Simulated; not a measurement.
# LiB2: a trial structure relaxed, part 2 of 4

Aim: relax LiB2 from this start, VNi2 type (Immm, No. 71), and see where it ends.

DFT PBE, scalar-relativistic, plane waves, PAW.

### 3 Coarse relaxation (candidate A)

input.yaml reads:

```yaml
crystal:
  lattice:
    - [-1.1557313171, 1.6028489427, 3.4509351285]
    - [1.1557313171, -1.6028489427, 3.4509351285]
    - [1.1557313171, 1.6028489427, -3.4509351285]
  atoms:
    - { symbol: Li, position: [0.0, 0.0, 0.0] }
    - { symbol: B, position: [0.334, 0.334, 0.0] }
    - { symbol: B, position: [0.666, 0.666, 0.0] }
basis:
  ecutwfc: 420
kpoints:
  mp_grid: { grid: [8, 8, 8] }
hamiltonian:
  xc: pbe
scf:
  occupations: { method: gaussian, width: 0.1 }
  lower_state_search: "off"
output:
  forces: true
  stress: true
  eigenvalues: true
relax:
  adjacent_minimum: "off"
  f_tol: 0.04
  max_steps: 70
  cell: { stress_tol: 0.4 }
```

Run with:

```console
dft run input.yaml --threads 1 --pin off --max-ram 2560MiB --backend cpu --events-out ev --progress --plain --runs-dir out
```

The program printed:

```text
Warning: RAYON_NUM_THREADS=1 ignored (pool sized by the plan → 1); use --threads N
basis.fft_grid_basis auto: the FFT boxes are laid along the combinations [[1, 0, 1], [0, 1, 1], [0, 0, 1]] of the cell's own vectors, 3.206, 2.311 and 3.977 Å long. The dense box has 24×16×27 points. Along the cell's own vectors, as sized, it would have 27×27×27, 1.90 times as many. Of the 8 symmetry operations that the crystal satisfies within crystal.symmetry.tolerance (time reversal apart; of a slab, those that keep its plane) the dense box along the cell's own vectors carries 8, and the one as laid loses 6 of those. basis.fft_grid_basis: typed keeps the cell's own vectors: state it where this run's energies or levels are differenced outside the engine with another run's, or held beside a run that keeps those vectors.
Engine: dft, x86_64-unknown-linux-gnu
Pseudopotentials: kind: paw
Pseudopotential: Li, paw, valence charge 3, recommended cutoff 420 eV (normal), Li.paw
Pseudopotential: B, paw, valence charge 3, recommended cutoff 420 eV (normal), B.paw
Functional definition: PBE
  parameter kappa = 0.804
  parameter beta = 0.06672455060314922
  exchange = pbe_x(kappa = kappa, mu = beta*pi^2/3)
  correlation = pbe_c(beta = beta)
Crystal: 3 atoms, lattice volume = 25.571 Å³
Basis set: ecut = 420 eV, 513 PW (Γ), FFT grids on a1+a3, a2+a3, a3, exchange–correlation on 48×32×54 points (8 copies of the dense FFT grid, shifted against one another)
Bands: 9, of which v1, the nominal top of the filled ones, is band 5 counted from 1 (4 counted from 0)
Symmetry: 8 space group operations
Space group: Immm (ITA 71), of the structure as read, at distance tolerance 2.9e-5 Å
k-points: 95 of 512
Non-local potential: Li, projectors of the file, l = 0: 3, l = 1: 2, l = 2: 1
Non-local potential: B, projectors of the file, l = 0: 2, l = 1: 2, l = 2: 1
PAW form: soft (Blöchl's): semilocal exchange-correlation on the pseudo side does not see the compensation charge
PAW one-centre angular grid: Li, 110 points (default); XC on 64 Gauss nodes
PAW one-centre angular grid: B, 110 points (default); XC on 64 Gauss nodes
Initial density: superposition of atomic densities (neutral atoms: chi_scale 0, normalization atom), corrected by the library's trained network
Initial wavefunctions: pseudopotential atomic-orbital guess
Functional: x = pbe(κ = 0.804, μ = 0.2195149727645171), c = pbe(β = 0.06672455060314922)
SCF iter   1: F=—  HF=-513.466414 eV  |F-HF|=—  |Δ(HF+E_count)|=         —  Δρ=2.90e-3  dr2=2.49e-3  ethr=1.77e-3  ⟨swp⟩=4.8  Hψ=5267  notcnv=0
preconditioner: auto → none  [metal: Δε(μ)=0.048 eV  Ē_g=9.971 eV  σ=0.100 eV  W_gap=0.26  n_scr=6 (ndim 8)  ℏωp=19.4 eV  f_vac=0.000  D(μ)=1.00/eV (n_scr^D=6)  sad-step TF]
SCF iter   2: F=—  HF=-513.465939 eV  |F-HF|=—  |Δ(HF+E_count)|=   4.75e-4  Δρ=1.74e-3  dr2=9.26e-4  ethr=2.77e-5  ⟨swp⟩=1.0  Hψ=1615  notcnv=0
SCF iter   3: F=—  HF=-513.465720 eV  |F-HF|=—  |Δ(HF+E_count)|=   2.19e-4  Δρ=1.15e-4  dr2=3.30e-6  ethr=1.03e-5  ⟨swp⟩=2.5  Hψ=1124  notcnv=0
SCF iter   4: F=—  HF=-513.465720 eV  |F-HF|=—  |Δ(HF+E_count)|=   1.69e-8  Δρ=4.06e-5  dr2=6.29e-7  ethr=3.67e-8  ⟨swp⟩=2.1  Hψ=1138  notcnv=0
iter 5 did not close the SCF: its close was put off for the readings that it lacked (scf_convergence_deferred on its scf_iter line)
SCF iter   5: F=-513.465720 eV  HF=-513.465720 eV  |F-HF|=2.16e-10  |Δ(HF+E_count)|=   1.83e-7  Δρ=3.27e-6  dr2=1.63e-9  ethr=6.99e-9  ⟨swp⟩=2.3  Hψ=1093  notcnv=0
SCF iter   6: F=-513.465720 eV  HF=-513.465720 eV  |F-HF|=2.16e-12  |Δ(HF+E_count)|=  6.73e-11  Δρ=4.81e-7  dr2=2.91e-11  ethr=1.81e-11  ⟨swp⟩=2.1  Hψ=2901  notcnv=0
SCF 1 converged in 6 iterations: F = -513.465720 eV  dr2 = 2.91e-11
relax step   1: F+E_penalty+E_count = -513.46571997 eV  Δ(F+E_penalty+E_count) = +0.000e0 eV  max|allowed force component| = 1.516e0 eV/Å  Δτ_max = 0.0000 Å  P = -19.469 GPa  Ω = 25.571 Å³  (6 SCF iters, dr2 threshold 1.00e-7 eV, accepted)
Crystal: 3 atoms, lattice volume = 23.052 Å³
Basis set: ecut = 420 eV, 453 PW (Γ), FFT grids on a1+a3, a2+a3, a3, exchange–correlation on 48×32×54 points (8 copies of the dense FFT grid, shifted against one another)
Initial density: handed on by an earlier stage of this run
Initial wavefunctions: those handed on with the density
iter 1 solved again at ethr=3.06e-4 eV; its pass at ethr=3.10e-3 eV (dr2=2.75e-2 eV) is discarded
SCF iter   1: F=—  HF=-513.952401 eV  |F-HF|=—  |Δ(HF+E_count)|=         —  Δρ=9.26e-3  dr2=2.75e-2  ethr=3.06e-4  ⟨swp⟩=1.0  Hψ=6641  notcnv=0
preconditioner: auto → none  [metal: Δε(μ)=0.045 eV  Ē_g=11.001 eV  σ=0.100 eV  W_gap=0.25  n_scr=6 (ndim 8)  ℏωp=20.5 eV  f_vac=0.000  D(μ)=0.84/eV (n_scr^D=6)]
SCF iter   2: F=—  HF=-513.942473 eV  |F-HF|=—  |Δ(HF+E_count)|=   9.93e-3  Δρ=3.29e-3  dr2=2.15e-3  ethr=3.05e-4  ⟨swp⟩=2.7  Hψ=1283  notcnv=0
SCF iter   3: F=—  HF=-513.941756 eV  |F-HF|=—  |Δ(HF+E_count)|=   7.17e-4  Δρ=8.25e-4  dr2=9.41e-5  ethr=2.38e-5  ⟨swp⟩=2.2  Hψ=1190  notcnv=0
SCF iter   4: F=—  HF=-513.941732 eV  |F-HF|=—  |Δ(HF+E_count)|=   2.39e-5  Δρ=8.89e-5  dr2=6.39e-7  ethr=1.05e-6  ⟨swp⟩=2.3  Hψ=1200  notcnv=0
iter 5 did not close the SCF: its close was put off for the readings that it lacked (scf_convergence_deferred on its scf_iter line)
SCF iter   5: F=-513.941732 eV  HF=-513.941732 eV  |F-HF|=6.03e-9  |Δ(HF+E_count)|=   4.04e-7  Δρ=8.26e-6  dr2=5.53e-9  ethr=7.10e-9  ⟨swp⟩=2.5  Hψ=1279  notcnv=0
SCF iter   6: F=-513.941732 eV  HF=-513.941732 eV  |F-HF|=3.16e-11  |Δ(HF+E_count)|=   6.60e-9  Δρ=6.08e-7  dr2=3.77e-11  ethr=6.15e-11  ⟨swp⟩=1.2  Hψ=2577  notcnv=0
SCF 2 converged in 6 iterations: F = -513.941732 eV  dr2 = 3.77e-11
relax step   2: F+E_penalty+E_count = -513.94173248 eV  Δ(F+E_penalty+E_count) = -4.760e-1 eV  max|allowed force component| = 8.073e-1 eV/Å  Δτ_max = 0.0873 Å  P = -12.852 GPa  Ω = 23.052 Å³  energy of the carried Pulay correction = +2.767e-3 eV  (6 SCF iters, dr2 threshold 3.00e-7 eV, accepted)
Crystal: 3 atoms, lattice volume = 21.316 Å³
Basis set: ecut = 420 eV, 413 PW (Γ), FFT grids on a1+a3, a2+a3, a3, exchange–correlation on 48×32×54 points (8 copies of the dense FFT grid, shifted against one another)
iter 1 solved again at ethr=1.26e-4 eV; its pass at ethr=3.10e-3 eV (dr2=1.13e-2 eV) is discarded
SCF iter   1: F=—  HF=-514.206354 eV  |F-HF|=—  |Δ(HF+E_count)|=         —  Δρ=6.75e-3  dr2=1.13e-2  ethr=1.26e-4  ⟨swp⟩=1.0  Hψ=6624  notcnv=0
preconditioner: auto → none  [metal: Δε(μ)=0.078 eV  Ē_g=11.950 eV  σ=0.100 eV  W_gap=0.42  n_scr=6 (ndim 8)  ℏωp=21.3 eV  f_vac=0.000  D(μ)=0.67/eV (n_scr^D=6)]
SCF iter   2: F=—  HF=-514.202204 eV  |F-HF|=—  |Δ(HF+E_count)|=   4.15e-3  Δρ=2.76e-3  dr2=1.21e-3  ethr=1.26e-4  ⟨swp⟩=2.0  Hψ=1125  notcnv=0
SCF iter   3: F=—  HF=-514.201779 eV  |F-HF|=—  |Δ(HF+E_count)|=   4.26e-4  Δρ=4.68e-4  dr2=1.68e-5  ethr=1.35e-5  ⟨swp⟩=2.5  Hψ=1153  notcnv=0
SCF iter   4: F=—  HF=-514.201785 eV  |F-HF|=—  |Δ(HF+E_count)|=   6.38e-6  Δρ=7.48e-5  dr2=3.44e-7  ethr=1.87e-7  ⟨swp⟩=2.4  Hψ=1231  notcnv=0
iter 5 did not close the SCF: its close was put off for the readings that it lacked (scf_convergence_deferred on its scf_iter line)
SCF iter   5: F=-514.201785 eV  HF=-514.201785 eV  |F-HF|=2.07e-9  |Δ(HF+E_count)|=   2.37e-7  Δρ=5.32e-6  dr2=2.06e-9  ethr=3.82e-9  ⟨swp⟩=2.9  Hψ=1306  notcnv=0
SCF iter   6: F=-514.201785 eV  HF=-514.201785 eV  |F-HF|=6.93e-12  |Δ(HF+E_count)|=   2.23e-9  Δρ=3.14e-7  dr2=8.27e-12  ethr=2.29e-11  ⟨swp⟩=1.0  Hψ=2566  notcnv=0
the search or the solves at the SCF's close seem to have found levels that the self-consistency loop had missed (the run counts 1). By its estimate they hold under 1e-12 electrons; where the run keeps them, the occupations were computed again with them
SCF 3 converged in 6 iterations: F = -514.201785 eV  dr2 = 8.27e-12
relax step   3: F+E_penalty+E_count = -514.20178529 eV  Δ(F+E_penalty+E_count) = -2.601e-1 eV  max|allowed force component| = 2.755e-1 eV/Å  Δτ_max = 0.0778 Å  P = -2.352 GPa  Ω = 21.316 Å³  energy of the carried Pulay correction = +4.849e-3 eV  (6 SCF iters, dr2 threshold 3.00e-7 eV, accepted)
[... from here on, the SCF cycles and remarks between the steps are left out ...]
relax step   4: F+E_penalty+E_count = -514.45462891 eV  Δ(F+E_penalty+E_count) = -2.528e-1 eV  max|allowed force component| = 7.184e-2 eV/Å  Δτ_max = 0.0671 Å  P = +7.766 GPa  Ω = 20.493 Å³  energy of the carried Pulay correction = +5.890e-3 eV  (5 SCF iters, dr2 threshold 3.00e-7 eV, accepted)
relax step   5: F+E_penalty+E_count = -514.65132730 eV  Δ(F+E_penalty+E_count) = -1.967e-1 eV  max|allowed force component| = 3.222e-1 eV/Å  Δτ_max = 0.0554 Å  P = +16.330 GPa  Ω = 20.050 Å³  energy of the carried Pulay correction = +6.467e-3 eV  (5 SCF iters, dr2 threshold 3.00e-7 eV, accepted)
relax step   6: F+E_penalty+E_count = -514.81927326 eV  Δ(F+E_penalty+E_count) = -1.679e-1 eV  max|allowed force component| = 4.849e-1 eV/Å  Δτ_max = 0.0069 Å  P = +10.188 GPa  Ω = 20.726 Å³  energy of the carried Pulay correction = +5.592e-3 eV  (6 SCF iters, dr2 threshold 3.00e-7 eV, accepted)
relax step   7: F+E_penalty+E_count = -514.92601810 eV  Δ(F+E_penalty+E_count) = -1.067e-1 eV  max|allowed force component| = 1.163e-1 eV/Å  Δτ_max = 0.0343 Å  P = +0.783 GPa  Ω = 21.618 Å³  energy of the carried Pulay correction = +4.476e-3 eV  (6 SCF iters, dr2 threshold 3.00e-7 eV, accepted)
relax step   8: F+E_penalty+E_count = -515.01945621 eV  Δ(F+E_penalty+E_count) = -9.344e-2 eV  max|allowed force component| = 1.838e-1 eV/Å  Δτ_max = 0.0169 Å  P = -0.480 GPa  Ω = 21.714 Å³  energy of the carried Pulay correction = +4.358e-3 eV  (6 SCF iters, dr2 threshold 3.00e-7 eV, accepted)
relax step   9: F+E_penalty+E_count = -515.19438007 eV  Δ(F+E_penalty+E_count) = -1.749e-1 eV  max|allowed force component| = 9.026e-2 eV/Å  Δτ_max = 0.0272 Å  P = +0.925 GPa  Ω = 21.322 Å³  energy of the carried Pulay correction = +4.841e-3 eV  (6 SCF iters, dr2 threshold 3.00e-7 eV, accepted)
relax step  10: F+E_penalty+E_count = -515.18605629 eV  Δ(F+E_penalty+E_count) = +8.324e-3 eV  max|allowed force component| = 6.325e-1 eV/Å  Δτ_max = 0.0198 Å  P = +7.606 GPa  Ω = 20.961 Å³  energy of the carried Pulay correction = +5.293e-3 eV  (6 SCF iters, dr2 threshold 3.00e-7 eV, rejected (line search))
relax step  11: F+E_penalty+E_count = -515.22883407 eV  Δ(F+E_penalty+E_count) = -3.445e-2 eV  max|allowed force component| = 3.304e-2 eV/Å  Δτ_max = 0.0014 Å  P = +2.568 GPa  Ω = 21.329 Å³  energy of the carried Pulay correction = +4.833e-3 eV  (6 SCF iters, accepted)
relax step  12: F+E_penalty+E_count = -515.24292082 eV  Δ(F+E_penalty+E_count) = -1.409e-2 eV  max|allowed force component| = 9.772e-2 eV/Å  Δτ_max = 0.0070 Å  P = +1.262 GPa  Ω = 21.682 Å³  energy of the carried Pulay correction = +4.398e-3 eV  (6 SCF iters, dr2 threshold 3.00e-7 eV, accepted)
relax step  13: F+E_penalty+E_count = -515.24531120 eV  Δ(F+E_penalty+E_count) = -2.390e-3 eV  max|allowed force component| = 2.448e-2 eV/Å  Δτ_max = 0.0016 Å  P = +0.042 GPa  Ω = 21.880 Å³  energy of the carried Pulay correction = +4.156e-3 eV  (6 SCF iters, dr2 threshold 3.00e-7 eV, accepted)
relax step  14: F+E_penalty+E_count = -515.28641269 eV  Δ(F+E_penalty+E_count) = -4.110e-2 eV  max|allowed force component| = 3.263e-2 eV/Å  Δτ_max = 0.0000 Å  P = +1.238 GPa  Ω = 21.880 Å³  stress off target by 3.39e0 GPa  SCF on the basis re-selected at this cell (its energy is not comparable with the rows above)  (6 SCF iters)
relax step  15: F+E_penalty+E_count = -515.28938237 eV  Δ(F+E_penalty+E_count) = -2.970e-3 eV  max|allowed force component| = 3.745e-3 eV/Å  Δτ_max = 0.0044 Å  P = +0.277 GPa  Ω = 22.130 Å³  energy of the carried Pulay correction = -3.581e-4 eV  (6 SCF iters, dr2 threshold 3.00e-7 eV, accepted)
relax step  16: F+E_penalty+E_count = -515.28942758 eV  Δ(F+E_penalty+E_count) = -4.521e-5 eV  max|allowed force component| = 1.021e-4 eV/Å  Δτ_max = 0.0006 Å  P = -0.013 GPa  Ω = 22.198 Å³  energy of the carried Pulay correction = -4.526e-4 eV  (6 SCF iters, dr2 threshold 3.00e-7 eV, accepted)
Basis set: ecut = 420 eV, 425 PW (Γ), FFT grids on a1+a3, a2+a3, a3, exchange–correlation on 40×30×72 points (8 copies of the dense FFT grid, shifted against one another)
iter 1 solved again at ethr=2.53e-8 eV; its pass at ethr=3.10e-3 eV (dr2=2.28e-6 eV) is discarded
SCF iter   1: F=—  HF=-515.289937 eV  |F-HF|=—  |Δ(HF+E_count)|=         —  Δρ=7.79e-5  dr2=7.50e-8  ethr=2.53e-8  ⟨swp⟩=3.0  Hψ=7678  notcnv=0
preconditioner: auto → none  [insulator: Δε(μ)=0.298 eV  Ē_g=13.198 eV  σ=0.100 eV  W_gap=0.63  n_scr=2 (ndim 8)  ℏωp=20.9 eV  f_vac=0.000  D(μ)=0.13/eV (n_scr^D=0)  ε∞_Penn≈3.5]
SCF iter   2: F=—  HF=-515.289934 eV  |F-HF|=—  |Δ(HF+E_count)|=   3.01e-6  Δρ=3.94e-5  dr2=1.90e-8  ethr=8.33e-10  ⟨swp⟩=2.9  Hψ=1282  notcnv=0
iter 3 did not close the SCF: its close was put off for the readings that it lacked (scf_convergence_deferred on its scf_iter line)
SCF iter   3: F=-515.289935 eV  HF=-515.289935 eV  |F-HF|=6.34e-11  |Δ(HF+E_count)|=   1.08e-6  Δρ=7.78e-7  dr2=9.79e-11  ethr=2.12e-10  ⟨swp⟩=2.0  Hψ=1192  notcnv=0
iter 4 did not close the SCF: its close was put off for the readings that it lacked (scf_convergence_deferred on its scf_iter line)
SCF iter   4: F=-515.289935 eV  HF=-515.289935 eV  |F-HF|=1.57e-11  |Δ(HF+E_count)|=  9.15e-11  Δρ=2.18e-7  dr2=2.74e-12  ethr=1.09e-12  ⟨swp⟩=2.5  Hψ=1085  notcnv=0
iter 5 did not close the SCF: its close was put off for the readings that it lacked (scf_convergence_deferred on its scf_iter line)
SCF iter   5: F=-515.289935 eV  HF=-515.289935 eV  |F-HF|=0.00e0  |Δ(HF+E_count)|=  1.60e-11  Δρ=1.72e-8  dr2=3.36e-14  ethr=1.00e-12  ⟨swp⟩=1.0  Hψ=855  notcnv=0
iter 6 did not close the SCF: its close was put off for the readings that it lacked (scf_convergence_deferred on its scf_iter line)
SCF iter   6: F=-515.289935 eV  HF=-515.289935 eV  |F-HF|=1.14e-13  |Δ(HF+E_count)|=    0.00e0  Δρ=3.17e-9  dr2=7.98e-16  ethr=1.00e-12  ⟨swp⟩=1.0  Hψ=855  notcnv=0
SCF iter   7: F=-515.289935 eV  HF=-515.289935 eV  |F-HF|=1.14e-13  |Δ(HF+E_count)|=    0.00e0  Δρ=3.38e-10  dr2=1.04e-17  ethr=1.00e-12  ⟨swp⟩=1.0  Hψ=2090  notcnv=0
SCF 17 converged in 7 iterations: F = -515.289935 eV  dr2 = 1.04e-17
relax step  17: F+E_penalty+E_count = -515.28993486 eV  Δ(F+E_penalty+E_count) = -5.073e-4 eV  max|allowed force component| = 5.268e-4 eV/Å  Δτ_max = 0.0000 Å  P = +0.014 GPa  Ω = 22.198 Å³  stress off target by 6.11e-2 GPa  SCF on the basis re-selected at this cell (its energy is not comparable with the rows above)  (7 SCF iters)
basis re-selected at this cell: Δ(F+E_penalty+E_count) = -5.073e-4 eV, ΔP = +0.027 GPa vs the last step (what re-selecting the basis moved, of the pressure what is left beyond the Pulay correction that the steps carried, after the strain that the cell walked since its last selection, with what the two solves' SCF thresholds leave and, on support functions, any second-order correction that the steps lacked; it is no measure of the basis error at this ecutwfc). The dense FFT grid was sized anew with the basis: this SCF ran on 20×15×36 points, the steps before it on 20×15×32, so part of this shift can come from that change (see relax.cell in the input reference). This SCF's stress stands 6.11e-2 GPa from its target on what of the cell is left free (relax.cell.stress_tol is 4.00e-1 GPa) and its largest allowed force component is 5.27e-4 eV/Å (relax.f_tol is 4.00e-2 eV/Å): within both
SCF converged after 7 iterations
Free energy (F): -515.289935 eV
Harris-Foulkes:  -515.289935 eV  (|F-HF|=1.14e-13)
Internal energy: -515.289286 eV  (E = F + TS)
E sigma→0 (E₀):  -515.289610 eV
Entropy (-TS):   -0.000649 eV (-0.216 meV/atom)
Fermi energy:    9.409261 eV
--- Per-component energies (eV) ---
  E_band       = -59.861480
  E_kinetic    = 122.422367
  E_local      = -140.282404  (includes V_loc(G=0)·N_el)
  E_nonlocal   = -11.476964
  E_hartree    = 39.409836
  E_xc         = -75.917546
  E_vxc        = -91.423925  (∫ρ·V_xc dr)
  E_paw        = -178.117793  (= ΣΔE_a)
  E_vpaw       = -17.920231  (= ΣTr[D̂ρ^β])
  E_aug_tail   = 0.000006  (compensation charges beyond the density's cutoff)
  E_ewald      = -271.326786
  E_smearing   = -0.000649  (= −TS)
  E_closure    = 0.000000  (closes the sum)
  Σ components = -515.289935   (vs F -515.289935, Δ=0.00e0)
--- Forces (eV/Å), atoms counted from 1 ---
  atom   1  Li     0.00000000     0.00000000     0.00000000
  atom   2  B      0.00000000    -0.00000000    -0.00052683
  atom   3  B      0.00000000     0.00000000     0.00052683
  max |Σ_I F_I| component: 0.00e0 eV/Å
--- Stress (GPa, compression-positive) ---
        0.052148      -0.000000       0.000000
       -0.000000      -0.061089      -0.000000
        0.000000      -0.000000       0.052305
  P = ⅓ Tr σ = 0.0145 GPa (0.145 kbar)
--- Band table (eV; the first three rows and the last of 95) ---
  k-point 0: bands = ["-38.4455", "-6.8992", "0.8989", "5.2044", "5.4593", "13.7413", "14.9719", "18.5450", "21.1143"]
  k-point 1: bands = ["-38.3327", "-6.1173", "1.7635", "4.6857", "5.7426", "14.2823", "15.3861", "18.9020", "20.8946"]
  k-point 2: bands = ["-38.0581", "-3.7935", "3.4926", "4.4512", "7.4433", "13.2534", "15.2680", "19.8537", "20.7801"]
  k-point 94: bands = ["-38.4454", "-6.8877", "0.2459", "5.3726", "7.3724", "13.5676", "14.6494", "16.6736", "19.4611"]
--- Relaxed structure (15 steps of the walk, 14 accepted, 2 SCFs on fresh bases) ---
  F+E_penalty+E_count = -515.28993486 eV   max|allowed force component| = 5.268e-4 eV/Å   (the final SCF, on the basis selected at the relaxed cell)
  cell:  # Å, volume = 22.1984 Å³
    - [-0.8879151789250306, 1.3729962358038175, 4.552197862745622]
    - [0.8879151789250306, -1.3729962358038175, 4.552197862745622]
    - [0.8879151789250306, 1.3729962358038175, -4.552197862745622]
  atoms:
    - { symbol: Li, position: [9.84419202512763e-19, 9.84419202512763e-19, -1.0013055987791158e-35] }
    - { symbol: B, position: [0.300953003277959, 0.300953003277959, -1.0013055987791158e-35] }
    - { symbol: B, position: [0.6990469967220411, 0.6990469967220411, 2.002611197558232e-35] }
```

Run time: 14 s. Hardware: 1 thread of Intel Xeon 6975P-C (Granite Rapids), shared host; peak memory 0.34 GiB.

Relaxation path:

```csv
step,E - E(step 1) (eV/cell),largest force component (eV/Å),pressure (GPa),volume (Å³)
1,0.0000,1.5161,-19.47,25.57
2,-0.4760,0.8073,-12.85,23.05
3,-0.7361,0.2755,-2.35,21.32
4,-0.9889,0.0718,7.77,20.49
5,-1.1856,0.3222,16.33,20.05
6,-1.3536,0.4849,10.19,20.73
7,-1.4603,0.1163,0.78,21.62
8,-1.5537,0.1838,-0.48,21.71
9,-1.7287,0.0903,0.93,21.32
10,-1.7203,0.6325,7.61,20.96
11,-1.7631,0.0330,2.57,21.33
12,-1.7772,0.0977,1.26,21.68
13,-1.7796,0.0245,0.04,21.88
14,-1.8207,0.0326,1.24,21.88
15,-1.8237,0.0037,0.28,22.13
16,-1.8237,0.0001,-0.01,22.20
17,-1.8242,0.0005,0.01,22.20
```

Step 1 is the start. Steps 14, 17 each repeat the geometry before them on a plane-wave basis chosen anew, so the energy can jump there without any move. Step 10 was tried and not accepted.

Lengths and angles in the start's conventional setting:

|  | before | after | change |
| --- | --- | --- | --- |
| a (Å) | 2.311 | 1.776 | -23.2 % |
| b (Å) | 3.206 | 2.746 | -14.3 % |
| c (Å) | 6.902 | 9.104 | +31.9 % |
| volume (Å³/atom) | 8.52 | 7.40 | -13.2 % |
| shortest distance (Å) | 2.284 | 1.776 | -22.3 % |
| space group (0.01 Å) | Immm | Immm | same |

The run keeps the 8 symmetry operations of the start, so it could not have lowered the symmetry.

(Continued in part 3 of 4.)
